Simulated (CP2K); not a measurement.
# UPBE/DZVP-MOLOPT-SR-GTH (core potential) run of C2H5AlF (SMILES [CH2][Al]([CH3])[F])

Aim: the energy change on altering one bond length of C2H5AlF at UPBE/DZVP-MOLOPT-SR-GTH (core potential), from 2 runs. 

The calculation is run with CP2K 2026.2.

**1. The system as given**

C2H5AlF: 9 atoms, total charge 0, spin state doublet. SMILES: `[CH2][Al]([CH3])[F]`. The shape is that of a PBE0-D4/def2-TZVP optimisation. This is one conformer, not always the lowest.

Bond lengths: C1–Al2 1.918 Å, Al2–C3 1.939 Å, Al2–F4 1.657 Å, C1–H5 1.088 Å, C1–H6 1.089 Å, C3–H7 1.094 Å, C3–H8 1.094 Å, C3–H9 1.093 Å. Some angles: C1–Al2–C3 125.9°, C1–Al2–F4 116.2°, C3–Al2–F4 117.9°, Al2–C1–H5 124.0°, Al2–C1–H6 123.9°, Al2–C3–H7 111.0°, Al2–C3–H8 110.9°, Al2–C3–H9 112.4°, H5–C1–H6 112.2°, H7–C3–H8 106.5°.

**2. A single-point energy at UPBE/DZVP-MOLOPT-SR-GTH (core potential)**

Contents of mol.inp:

```
&GLOBAL
 PROJECT_NAME mol
 RUN_TYPE ENERGY
 PRINT_LEVEL MEDIUM
&END GLOBAL
&FORCE_EVAL
 METHOD QUICKSTEP
 &DFT
  BASIS_SET_FILE_NAME BASIS_MOLOPT
  POTENTIAL_FILE_NAME GTH_POTENTIALS
  CHARGE 0
  MULTIPLICITY 2
  UKS T
  &QS
   METHOD GPW
   EPS_DEFAULT 1.0E-10
  &END QS
  &MGRID
   CUTOFF 400
   REL_CUTOFF 50
   NGRIDS 4
  &END MGRID
  &POISSON
   PERIODIC NONE
   POISSON_SOLVER MULTIPOLE
  &END POISSON
  &SCF
   SCF_GUESS ATOMIC
   EPS_SCF 1.0E-06
   MAX_SCF 40
   &OT ON
    MINIMIZER DIIS
    PRECONDITIONER FULL_ALL
   &END OT
   &OUTER_SCF
    EPS_SCF 1.0E-06
    MAX_SCF 5
   &END OUTER_SCF
  &END SCF
  &XC
   &XC_FUNCTIONAL PBE
   &END XC_FUNCTIONAL
  &END XC
  &PRINT
   &MOMENTS
    PERIODIC F
    REFERENCE COM
    MAX_MOMENT 1
   &END MOMENTS
   &MO_CUBES
    NLUMO 3
    NHOMO -1
    WRITE_CUBE F
   &END MO_CUBES
   &HIRSHFELD OFF
   &END HIRSHFELD
  &END PRINT
 &END DFT
 &SUBSYS
  &CELL
   ABC [angstrom] 9.7 11.2 10.8
   PERIODIC NONE
  &END CELL
  &COORD
   C     -0.686400     1.587500    -0.820000
   Al    -0.112800    -0.228700    -0.596500
   C      0.607100    -1.002300     1.029300
   F     -0.253200    -1.209400    -1.924700
   H     -1.086800     1.989200    -1.748800
   H     -0.649000     2.336800    -0.031000
   H     -0.009300    -1.839800     1.370600
   H      1.611200    -1.403400     0.860100
   H      0.667900    -0.276300     1.843700
  &END COORD
  &TOPOLOGY
   &CENTER_COORDINATES
   &END CENTER_COORDINATES
  &END TOPOLOGY
  &KIND C
   BASIS_SET DZVP-MOLOPT-SR-GTH-q4
   POTENTIAL GTH-PBE-q4
  &END KIND
  &KIND Al
   BASIS_SET DZVP-MOLOPT-SR-GTH-q3
   POTENTIAL GTH-PBE-q3
  &END KIND
  &KIND F
   BASIS_SET DZVP-MOLOPT-SR-GTH-q7
   POTENTIAL GTH-PBE-q7
  &END KIND
  &KIND H
   BASIS_SET DZVP-MOLOPT-SR-GTH-q1
   POTENTIAL GTH-PBE-q1
  &END KIND
 &END SUBSYS
&END FORCE_EVAL
```

The run is started by

```bash
OMP_NUM_THREADS=1 cp2k.psmp mol.inp > mol.out
```

What it wrote, shortened:

```text
CP2K| version string:                                       CP2K version 2026.2
[...]
 GLOBAL| Method name                                                        CP2K
[...]
 GLOBAL| Run type                                                         ENERGY
[...]
 DFT| Spin unrestricted (spin-polarized) Kohn-Sham calculation               UKS
 DFT| Multiplicity                                                             2
[...]
 DFT| Charge                                                                   0
[...]
 FUNCTIONAL| PBE:
 QS| Method:                                                                 GPW
[...]
 QS| Density cutoff [a.u.]:                                                200.0
[...]
 QS| Relative density cutoff [a.u.]:                                        25.0
[...]
                             - Atoms:                                          9
[...]
                             - Spherical basis functions:                     77
[...]
 Number of electrons:                                                         12
[...]
     1 OT DIIS     0.15E+00    2.4     0.12977884       -37.8667386461 -3.79E+01
[...]
    33 OT DIIS     0.15E+00    2.6     0.00000088       -40.6515848068 -6.89E-10
  *** SCF run converged in    33 steps ***
[...]
  Overlap energy of the core charge distribution:               0.00000150091064
  Self energy of the core charge distribution:               -103.67671420571777
  Core Hamiltonian energy:                                     30.19589465422811
  Hartree energy:                                              43.57243845025275
  Exchange-correlation energy:                                -10.74320520643046
  Total energy:                                               -40.65158480675673
[...]
                     Mulliken Population Analysis
 #  Atom  Element  Kind  Atomic population (alpha,beta) Net charge  Spin moment
       1     C        1         2.569395     1.647383    -0.216778     0.922012
       2     Al       2         1.166335     1.073051     0.760614     0.093284
       3     C        1         2.210663     2.217343    -0.428006    -0.006680
       4     F        3         3.719468     3.715210    -0.434678     0.004258
       5     H        4         0.468184     0.475898     0.055919    -0.007714
       6     H        4         0.469766     0.476509     0.053725    -0.006742
       7     H        4         0.465243     0.464518     0.070239     0.000725
       8     H        4         0.465141     0.464434     0.070425     0.000708
       9     H        4         0.465805     0.465656     0.068540     0.000149
 # Total charge and spin       12.000000    11.000000     0.000000     1.000000
[...]
  Dipole moment [Debye]
    X=  0.1167641E+00 Y=  0.1309322E+01 Z=  0.1510573E+01  Total=      2.0024459
[...]
 HOMO - LUMO gap [eV] :    3.184328
 ENERGY| Total FORCE_EVAL ( QS ) energy [hartree]            -40.651584806756730
[...]
```

It took 89 s on 1 thread of Arm Neoverse V2, shared host; peak memory 1.1 GiB.

**3. The distorted shape**

Contents of run.inp:

```
&global
  project_name run
  run_type ENERGY
  print_level MEDIUM
&end global

&force_eval
  method QS
  &dft
    basis_set_file_name BASIS_MOLOPT
    potential_file_name GTH_POTENTIALS
    charge 0
    multiplicity 2
    unrestricted_kohn_sham T
    &qs
      method GPW
      eps_default 1.0E-10
    &end qs
    &mgrid
      cutoff 400
      rel_cutoff 50
      ngrids 4
    &end mgrid
    &poisson
      periodic NONE
      poisson_solver MULTIPOLE
    &end poisson
    &scf
      scf_guess ATOMIC
      eps_scf 1.0E-06
      max_scf 40
      &ot ON
        minimizer CG
        preconditioner FULL_SINGLE_INVERSE
      &end ot
      &outer_scf
        eps_scf 1.0E-06
        max_scf 10
      &end outer_scf
    &end scf
    &xc
      &xc_functional PBE
      &end xc_functional
    &end xc
    &print
      &moments
        periodic F
        reference COM
        max_moment 1
      &end moments
      &mo_cubes
        nlumo 1
        nhomo -1
        write_cube F
      &end mo_cubes
      &hirshfeld OFF
      &end hirshfeld
    &end print
  &end dft
  &subsys
    &cell
      abc [angstrom] 9.7 11.2 11
      periodic NONE
    &end cell
    &coord
      C     -0.665343     1.734585    -0.620796
      Al    -0.091743    -0.081615    -0.397296
      C      0.628157    -0.855215     1.228504
      F     -0.253200    -1.209400    -1.924700
      H     -1.065743     2.136285    -1.549596
      H     -0.627943     2.483885     0.168204
      H      0.011757    -1.692715     1.569804
      H      1.632257    -1.256315     1.059304
      H      0.688957    -0.129215     2.042904
    &end coord
    &topology
      &center_coordinates
      &end center_coordinates
    &end topology
    &kind C
      basis_set DZVP-MOLOPT-SR-GTH-q4
      potential GTH-PBE-q4
    &end kind
    &kind Al
      basis_set DZVP-MOLOPT-SR-GTH-q3
      potential GTH-PBE-q3
    &end kind
    &kind F
      basis_set DZVP-MOLOPT-SR-GTH-q7
      potential GTH-PBE-q7
    &end kind
    &kind H
      basis_set DZVP-MOLOPT-SR-GTH-q1
      potential GTH-PBE-q1
    &end kind
  &end subsys
&end force_eval
```

The run is started by

```bash
OMP_NUM_THREADS=1 cp2k.psmp run.inp > run.out
```

What it wrote, shortened:

```text
CP2K| version string:                                       CP2K version 2026.2
[...]
 GLOBAL| Method name                                                        CP2K
[...]
 GLOBAL| Run type                                                         ENERGY
[...]
 DFT| Spin unrestricted (spin-polarized) Kohn-Sham calculation               UKS
 DFT| Multiplicity                                                             2
[...]
 DFT| Charge                                                                   0
[...]
 FUNCTIONAL| PBE:
 QS| Method:                                                                 GPW
[...]
 QS| Density cutoff [a.u.]:                                                200.0
[...]
 QS| Relative density cutoff [a.u.]:                                        25.0
[...]
                             - Atoms:                                          9
[...]
                             - Spherical basis functions:                     77
[...]
 Number of electrons:                                                         12
[...]
     1 OT CG       0.80E-01    2.4     0.11402480       -37.7759638617 -3.78E+01
[...]
     2 OT CG       0.32E+00    2.7     0.00000082       -40.6346397386 -5.50E-10
  *** SCF run converged in     2 steps ***
[...]
  Overlap energy of the core charge distribution:               0.00000149862700
  Self energy of the core charge distribution:               -103.67671420571777
  Core Hamiltonian energy:                                     29.95033217540065
  Hartree energy:                                              43.77450572529175
  Exchange-correlation energy:                                -10.68276493221000
  Total energy:                                               -40.63463973860837
[...]
  Dipole moment [Debye]
    X=  0.2195113E+00 Y=  0.1989396E+01 Z=  0.2442934E+01  Total=      3.1581333
[...]
 HOMO - LUMO gap [eV] :    3.158726
 ENERGY| Total FORCE_EVAL ( QS ) energy [hartree]            -40.634639738608371
[...]
```

It took 2.8 min on 1 thread of Arm Neoverse V2, shared host; peak memory 1.1 GiB.

**4. Summary of results**

Level: UPBE/DZVP-MOLOPT-SR-GTH (core potential).

| quantity | value |
| --- | --- |
| first shape: total energy | -40.65158 Eh |
| first shape: dipole moment | 2.00 D |
| first shape: HOMO energy (highest over α and β) | -5.93 eV |
| first shape: LUMO energy (lowest over α and β) | -3.64 eV |
| first shape: ⟨S²⟩ | 0.753 |
| distorted shape: total energy | -40.63464 Eh |
| distorted shape: dipole moment | 3.16 D |
| distorted shape: HOMO energy (highest over α and β) | -6.18 eV |
| distorted shape: LUMO energy (lowest over α and β) | -3.90 eV |
| distorted shape: ⟨S²⟩ | 0.753 |
| energy change with the Al2–F4 bond stretched from 1.657 to 1.906 Å | 0.461 eV |

**Reading.** With the Al2–F4 bond stretched from 1.657 to 1.906 Å the energy rises by 0.46 eV (44.5 kJ/mol). The first shape isn't relaxed at this level, so the change isn't measured from a minimum.
